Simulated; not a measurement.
# Ti2Te3Pt: a closer look at a trial structure

Aim: for this structure of Ti2Te3Pt, compute bands, density of states and charges, tighten the relaxation and test it by its phonons.

Computed with an electronic-structure code (DFT PBE, scalar-relativistic, plane waves, PAW, unless a step's input says otherwise).

1 further run of the same task is left out (it didn't finish).

## 1. The structure to begin with

The structure is tetragonal, space group P-4m2 (No. 115). Conventional cell: a = 3.900 Å, b = 3.900 Å, c = 8.254 Å, α = 90.00°, β = 90.00°, γ = 90.00°. Ti (site symmetry 2mm) is surrounded by 7 Te at 2.90 to 2.99 Å and 2 Pt at 2.90 Å. Te (site symmetry -4m2) has 4 Pt at 2.76 Å and 4 Ti at 2.90 Å as nearest neighbours. Te (site symmetry 2mm) is surrounded by 5 Ti at 2.92 to 2.99 Å. Pt (site symmetry -4m2) has 4 Te at 2.76 Å and 4 Ti at 2.90 Å as nearest neighbours.

As a file:

```xyz
6
Lattice="3.8996 0.0000 0.0000 0.0000 3.8996 0.0000 0.0000 0.0000 8.2537" Properties=species:S:1:pos:R:3 pbc="T T T"
Ti    0.0000    1.9498    6.1074
Ti    1.9498    0.0000    2.1463
Te    1.9498    1.9498    0.0000
Te    0.0000    1.9498    3.1192
Te    1.9498    0.0000    5.1345
Pt    0.0000    0.0000    0.0000
```

It is the end of an earlier relaxation with the same method, from a database cell with other species swapped in; it needn't be the stable form of this composition. At a tolerance of 0.05 Å it has space group P-4m2 (No. 115); it has 20.92 Å³/atom, an uncorrected energy of -0.57 eV/atom over the elements.

## 2. Bands, states and charges

Input file input.yaml:

```yaml
crystal:
  lattice:
    - [3.8996373945, 0.0, 0.0]
    - [0.0, 3.8996373945, 0.0]
    - [0.0, 0.0, 8.2536976693]
  atoms:
    - { symbol: Ti, position: [0.0, 0.5, 0.7399558338] }
    - { symbol: Ti, position: [0.5, 0.0, 0.2600441662] }
    - { symbol: Te, position: [0.5, 0.5, 0.0] }
    - { symbol: Te, position: [0.0, 0.5, 0.3779113075] }
    - { symbol: Te, position: [0.5, 0.0, 0.6220886925] }
    - { symbol: Pt, position: [0.0, 0.0, 0.0] }
basis:
  ecutwfc: 420
kpoints:
  mp_grid: { grid: [10, 10, 6] }
  band_path:
    path:
      - [[0.0, 0.0, 0.0], [0.0, 0.5, 0.0], [0.5, 0.5, 0.0], [0.0, 0.0, 0.0], [0.0, 0.0, 0.5], [0.0, 0.5, 0.5], [0.5, 0.5, 0.5], [0.0, 0.0, 0.5]]
      - [[0.0, 0.5, 0.0], [0.0, 0.5, 0.5]]
      - [[0.5, 0.5, 0.0], [0.5, 0.5, 0.5]]
    npoints: 14
hamiltonian:
  xc: pbe
scf:
  occupations: { method: gaussian, width: 0.1 }
  n_extra_bands: 15
output:
  forces: true
  stress: true
  eigenvalues: true
  populations: true
  dos: { projected: true, de: 0.02, nscf_kmesh: { grid: [12, 12, 8] } }
  bader: true
  write_density: true
  write_potential: true
  elf: true
  volumetric_format: npy
```

On the command line:

```console
dft run input.yaml --threads 1 --pin off --max-ram 2560MiB --backend cpu --events-out ev --progress --plain --runs-dir out
```

The log of the run:

```text
Warning: RAYON_NUM_THREADS=1 ignored (pool sized by the plan → 1); use --threads N
scf.n_extra_bands = 15 over 45 filled bands (N_el = 90.0): the run solves 60 bands
Engine: dft, aarch64-unknown-linux-gnu
Pseudopotentials: kind: paw
Pseudopotential: Ti, paw, valence charge 12, recommended cutoff 420 eV (normal), Ti.paw
Pseudopotential: Te, paw, valence charge 16, recommended cutoff 420 eV (normal), Te.paw
Pseudopotential: Pt, paw, valence charge 18, recommended cutoff 420 eV (normal), Pt.paw
Functional definition: PBE
  parameter kappa = 0.804
  parameter beta = 0.06672455060314922
  exchange = pbe_x(kappa = kappa, mu = beta*pi^2/3)
  correlation = pbe_c(beta = beta)
Crystal: 6 atoms, lattice volume = 125.515 Å³
Basis set: ecut = 420 eV, 2467 PW (Γ), exchange–correlation on 54×54×120 points (8 copies of the dense FFT grid, shifted against one another)
Bands: 60, of which v1, the nominal top of the filled ones, is band 45 counted from 1 (44 counted from 0)
Symmetry: 8 space group operations
Space group: P-4m2 (ITA 115), of the structure as read, at distance tolerance 5.0e-5 Å
k-points: 84 of 600 (time reversal used)
Non-local potential: Ti, projectors of the file, l = 0: 3, l = 1: 2, l = 2: 3, l = 3: 1
Non-local potential: Te, projectors of the file, l = 0: 2, l = 1: 2, l = 2: 2, l = 3: 2
Non-local potential: Pt, projectors of the file, l = 0: 3, l = 1: 2, l = 2: 2, l = 3: 1
PAW form: soft (Blöchl's): semilocal exchange-correlation on the pseudo side does not see the compensation charge
PAW one-centre angular grid: Ti, 590 points (default); XC on 64 Gauss nodes
PAW one-centre angular grid: Te, 590 points (default); XC on 64 Gauss nodes
PAW one-centre angular grid: Pt, 590 points (default); XC on 64 Gauss nodes
Initial density: superposition of atomic densities (neutral atoms: chi_scale 0, normalization atom), corrected by the library's trained network
Initial wavefunctions: pseudopotential atomic-orbital guess
Functional: x = pbe(κ = 0.804, μ = 0.2195149727645171), c = pbe(β = 0.06672455060314922)
SCF iter   1: F=—  HF=-38465.683013 eV  |F-HF|=—  |Δ(HF+E_count)|=         —  Δρ=5.97e-3  dr2=7.25e-2  ethr=1.77e-3  ⟨swp⟩=6.3  Hψ=18825  notcnv=0  defer=54
preconditioner: auto → Kerker (q_TF=auto, 2.581 Å⁻¹)  [metal: Δε(μ)=0.004 eV  Ē_g=7.630 eV  σ=0.100 eV  W_gap=0.02  n_scr=38 (ndim 8)  ℏωp=19.9 eV  f_vac=0.000  D(μ)=5.59/eV (n_scr^D=54)]
SCF iter   2: F=—  HF=-38465.680184 eV  |F-HF|=—  |Δ(HF+E_count)|=   2.83e-3  Δρ=3.38e-3  dr2=3.76e-2  ethr=8.06e-5  ⟨swp⟩=1.5  Hψ=5985  notcnv=0  defer=88
SCF iter   3: F=—  HF=-38465.677100 eV  |F-HF|=—  |Δ(HF+E_count)|=   3.08e-3  Δρ=6.39e-4  dr2=4.63e-3  ethr=4.17e-5  ⟨swp⟩=2.0  Hψ=4888  notcnv=0  defer=88
SCF iter   4: F=—  HF=-38465.676514 eV  |F-HF|=—  |Δ(HF+E_count)|=   5.86e-4  Δρ=2.79e-4  dr2=3.26e-4  ethr=5.14e-6  ⟨swp⟩=2.0  Hψ=5398  notcnv=0  defer=88
SCF iter   5: F=—  HF=-38465.676480 eV  |F-HF|=—  |Δ(HF+E_count)|=   3.40e-5  Δρ=8.28e-5  dr2=2.23e-5  ethr=3.62e-7  ⟨swp⟩=2.0  Hψ=5719  notcnv=0  defer=88
SCF iter   6: F=—  HF=-38465.676515 eV  |F-HF|=—  |Δ(HF+E_count)|=   3.48e-5  Δρ=2.95e-5  dr2=1.99e-6  ethr=2.48e-8  ⟨swp⟩=2.0  Hψ=6089  notcnv=0  defer=89
SCF iter   7: F=—  HF=-38465.676515 eV  |F-HF|=—  |Δ(HF+E_count)|=   1.07e-7  Δρ=8.39e-6  dr2=1.41e-7  ethr=2.21e-9  ⟨swp⟩=2.0  Hψ=5951  notcnv=0  defer=89
SCF iter   8: F=-38465.676515 eV  HF=-38465.676515 eV  |F-HF|=3.25e-9  |Δ(HF+E_count)|=   5.66e-9  Δρ=2.53e-6  dr2=1.06e-8  ethr=1.11e-10  ⟨swp⟩=14.4  Hψ=32455  notcnv=0
SCF 1 converged in 8 iterations: F = -38465.676515 eV  dr2 = 1.06e-8
NSCF: frozen V_eff on 129 k-points
NSCF: frozen V_eff on 140 k-points
SCF converged after 8 iterations
Free energy (F): -38465.676515 eV
Harris-Foulkes:  -38465.676515 eV  (|F-HF|=3.25e-9)
Internal energy: -38465.648059 eV  (E = F + TS)
E sigma→0 (E₀):  -38465.662287 eV
Entropy (-TS):   -0.028456 eV (-4.743 meV/atom)
Fermi energy:    14.855634 eV
--- Per-component energies (eV) ---
  E_band       = -1103.292518
  E_kinetic    = 1729.205085
  E_local      = -6593.355656  (includes V_loc(G=0)·N_el)
  E_nonlocal   = -711.797572
  E_hartree    = 3555.707078
  E_xc         = -832.692580
  E_vxc        = -863.692801  (∫ρ·V_xc dr)
  E_paw        = -25539.401905  (= ΣΔE_a)
  E_vpaw       = -1775.065570  (= ΣTr[D̂ρ^β])
  E_aug_tail   = -0.000122  (compensation charges beyond the density's cutoff)
  E_ewald      = -10073.312388
  E_smearing   = -0.028456  (= −TS)
  E_closure    = 0.000000  (closes the sum)
  Σ components = -38465.676515   (vs F -38465.676515, Δ=0.00e0)
--- Forces (eV/Å), atoms counted from 1 ---
  atom   1  Ti    -0.00000000     0.00000000    -0.00457089
  atom   2  Ti     0.00000000     0.00000000     0.00457089
  atom   3  Te     0.00000000     0.00000000    -0.00000000
  atom   4  Te     0.00000000     0.00000000    -0.00276316
  atom   5  Te     0.00000000     0.00000000     0.00276316
  atom   6  Pt    -0.00000000     0.00000000     0.00000000
  max |Σ_I F_I| component: 9.67e-17 eV/Å
--- Stress (GPa, compression-positive) ---
        0.033972       0.000000       0.000000
        0.000000       0.033972       0.000000
        0.000000       0.000000       0.020453
  P = ⅓ Tr σ = 0.0295 GPa (0.295 kbar)
--- Band table (eV; the first three rows and the last of 84) ---
  k-point 0: bands = ["-83.4056", "-42.7281", "-42.7280", "-37.7052", "-37.7052", "-37.5855", "-22.9565", "-22.9514", "-22.8942", "-22.8942", "-22.8748", "-22.3527", "-22.3455", "-22.3454", "-22.3454", "-22.3430", "-22.3368", "-22.3334", "-22.3328", "-22.3279", "-22.3279", "-19.0532", "-19.0532", "-18.9644", "-18.9644", "-18.9444", "-18.9345", "1.0108", "2.0772", "3.5888", "9.9139", "9.9148", "10.5753", "11.4244", "11.5151", "11.5151", "11.8759", "11.8759", "11.9643", "11.9643", "12.2226", "13.3577", "13.4571", "14.2011", "14.2011", "14.6928", "15.2048", "15.2710", "15.6044", "15.7415", "16.2469", "16.2469", "16.9587", "16.9587", "17.3287", "19.3205", "19.5242", "19.8446", "21.1972", "22.9468"]
  k-point 1: bands = ["-83.4056", "-42.7282", "-42.7280", "-37.7052", "-37.7052", "-37.5855", "-22.9565", "-22.9514", "-22.8942", "-22.8942", "-22.8748", "-22.3527", "-22.3455", "-22.3454", "-22.3454", "-22.3430", "-22.3368", "-22.3334", "-22.3328", "-22.3279", "-22.3279", "-19.0532", "-19.0532", "-18.9644", "-18.9644", "-18.9437", "-18.9352", "1.0571", "1.9639", "3.6837", "9.4267", "10.2702", "10.7340", "11.4245", "11.5242", "11.5242", "11.8397", "11.8397", "11.9903", "11.9903", "12.2732", "13.2571", "13.5066", "14.2015", "14.2015", "14.5385", "15.1915", "15.2846", "15.5754", "15.8972", "16.2800", "16.2800", "16.9223", "16.9223", "17.2686", "19.2924", "19.6115", "19.8452", "21.3139", "22.8073"]
  k-point 2: bands = ["-83.4056", "-42.7282", "-42.7279", "-37.7052", "-37.7052", "-37.5855", "-22.9565", "-22.9514", "-22.8942", "-22.8942", "-22.8748", "-22.3527", "-22.3455", "-22.3454", "-22.3454", "-22.3430", "-22.3368", "-22.3334", "-22.3328", "-22.3279", "-22.3279", "-19.0532", "-19.0532", "-18.9644", "-18.9644", "-18.9420", "-18.9369", "1.1880", "1.7201", "3.8544", "9.0470", "10.3818", "11.0519", "11.4246", "11.5444", "11.5444", "11.7890", "11.7890", "12.0182", "12.0182", "12.3708", "13.2019", "13.5214", "14.2036", "14.2036", "14.2054", "15.1727", "15.3039", "15.5367", "16.2132", "16.3517", "16.3517", "16.8441", "16.8441", "17.0978", "19.2792", "19.5445", "20.0144", "21.6971", "22.4309"]
  k-point 83: bands = ["-83.4056", "-42.7264", "-42.7264", "-37.7086", "-37.7086", "-37.5855", "-22.9536", "-22.9464", "-22.8956", "-22.8956", "-22.8723", "-22.3518", "-22.3497", "-22.3497", "-22.3456", "-22.3344", "-22.3344", "-22.3311", "-22.3289", "-22.3289", "-22.3250", "-19.0717", "-19.0704", "-18.9794", "-18.9793", "-18.9326", "-18.9326", "2.6079", "3.6566", "3.6566", "8.9915", "9.1774", "9.2813", "9.2813", "10.8908", "10.9962", "10.9962", "11.0996", "11.7999", "12.1632", "12.2720", "12.5279", "12.5279", "12.5794", "13.2039", "14.6914", "15.8286", "15.8286", "15.8981", "15.8981", "16.1464", "16.5838", "16.5838", "17.6764", "17.9640", "18.4607", "18.4607", "19.0858", "21.6478", "23.0535"]
--- Löwdin populations: 6 sites ---
  site symbol       q [e]
     0     Ti     11.5949
     1     Ti     11.5949
     2     Te     15.8831
     3     Te     16.1495
     4     Te     16.1495
     5     Pt     18.0294
  spilling = 0.006653 (of n_electrons = 90.000000)
--- Bader charges: 6 sites ---
  site symbol  charge [e]  shift [e]
     0     Ti      1.3360     0.0047
     1     Ti      1.3360     0.0047
     2     Te     -0.1743     0.0026
     3     Te     -0.7627     0.0025
     4     Te     -0.7627     0.0025
     5     Pt     -0.9723     0.0018
  estimated error of the sums over rays = 4.5e-4 e
```

Run time: 4.1 min. Hardware: 1 thread of Arm Neoverse V2, shared host; peak memory 0.92 GiB.

Site by site:

```tsv
atom	Löwdin electrons	Bader charge (e)	Bader volume (Å³)
Ti1	11.60	+1.34	11.4
Ti2	11.60	+1.34	11.4
Te3	15.88	-0.17	22.6
Te4	16.15	-0.76	28.8
Te5	16.15	-0.76	28.8
Pt6	18.03	-0.97	22.4
```

The Löwdin counts miss 0.60 of the 90 electrons, which the atomic orbitals do not span, so they are no charges.

From bands.tsv, the levels nearest the Fermi level at the path's corners, in eV from the Fermi level:

```tsv
point	band 43	band 44	band 45	band 46	band 47	band 48	band 49	band 50
Γ	-1.40	-0.66	-0.66	-0.16	0.35	0.41	0.75	0.89
X	-1.20	0.12	0.22	0.39	0.74	0.79	1.08	1.31
M	-2.25	-2.25	-1.72	-0.10	0.95	0.95	1.21	1.21
Γ	-1.40	-0.66	-0.66	-0.16	0.35	0.41	0.75	0.89
Z	-1.33	-0.87	-0.65	-0.65	0.31	0.46	0.67	1.54
R	-0.84	0.02	0.06	0.73	0.81	1.00	1.32	1.51
A	-2.33	-2.28	-1.65	-0.16	0.97	0.97	1.04	1.04
Z	-1.33	-0.87	-0.65	-0.65	0.31	0.46	0.67	1.54
X	-1.20	0.12	0.22	0.39	0.74	0.79	1.08	1.31
R	-0.84	0.02	0.06	0.73	0.81	1.00	1.32	1.51
M	-2.25	-2.25	-1.72	-0.10	0.95	0.95	1.21	1.21
A	-2.33	-2.28	-1.65	-0.16	0.97	0.97	1.04	1.04
```

Counts of states by energy window (eV from the Fermi level), total and by projection:

```
from  to  total  Ti 4s  Ti 3d  Te 5p  Pt 5d
  -7  -6   1.53   0.10   0.08   0.89   0.21
  -6  -5   4.64   0.25   0.32   2.92   0.93
  -5  -4   3.19   0.10   0.28   1.73   0.90
  -4  -3   5.71   0.10   0.70   1.80   2.79
  -3  -2   6.89   0.05   1.27   2.44   2.72
  -2  -1   4.39   0.04   1.38   1.77   0.94
  -1   0   3.20   0.09   1.79   0.61   0.42
   0   1   6.43   0.09   5.27   0.37   0.32
   1   2   7.21   0.14   5.09   1.14   0.24
   2   3   4.79   0.07   2.50   1.72   0.10
   3   4   1.82   0.33   0.33   0.37   0.05
   4   5   3.49   0.74   0.28   0.59   0.07
```

The solved bands begin to run out at 5.9 eV, so nothing above is shown.

Below -7 eV lie 60 or so more states.

Density in a lattice plane of the grid's cell (edges 3.90 and 8.25 Å, at 0.000 of the third edge), which holds Ti and Te and Pt.

Values in e/Å³, 12 rows by 6 columns:
```
 3.87  1.14  0.17  0.08  0.17  1.14
 0.24  0.17  0.10  0.08  0.10  0.17
 0.11  0.15  0.32  0.48  0.32  0.15
 0.10  0.27  1.82 10.41  1.82  0.27
 0.08  0.24  2.08 11.71  2.08  0.24
 0.05  0.11  0.37  0.64  0.37  0.11
 0.08  0.09  0.16  0.24  0.16  0.09
 0.10  0.12  0.68  3.39  0.68  0.12
 0.11  0.14  2.68  9.99  2.68  0.14
 0.24  0.22  0.40  1.23  0.40  0.22
 3.87  1.20  0.24  0.14  0.24  1.20
12.02  4.52  0.31  0.12  0.31  4.52
```
Columns run along the first of these edges and rows up along the second, over one cell in 6 and 12 even steps from the bottom left corner. Atoms in the plane (fractional): Ti at (0.50, 0.26), Te at (0.50, 0.62), Pt at (0.00, 0.00).

ELF in the same plane.

Ten even steps from '0' (0.01) to '9' (0.74):
```
886431113468
654321012345
443210001234
333233333233
234676667643
247864346874
248740004784
137640004673
015664346651
002688888620
001369996310
111122222111
221125652112
221177477112
221175057112
343158785134
445422222454
655431113455
886432123468
998432123489
```
Columns run along the first of these edges and rows up along the second, over one cell in 12 and 20 even steps from the bottom left corner. Atoms in the plane (fractional): Ti at (0.50, 0.26), Te at (0.50, 0.62), Pt at (0.00, 0.00).

Both are smooth fields of the valence electrons: close to the nuclei they are not physical.

Maxima of ELF outside the ion cores: 0.77 on the Te–Ti line, 1.4 Å from Te; 0.67 beside Te, off the lines to its neighbours, 1.2 Å from Te.

[end of part 1 of 3]
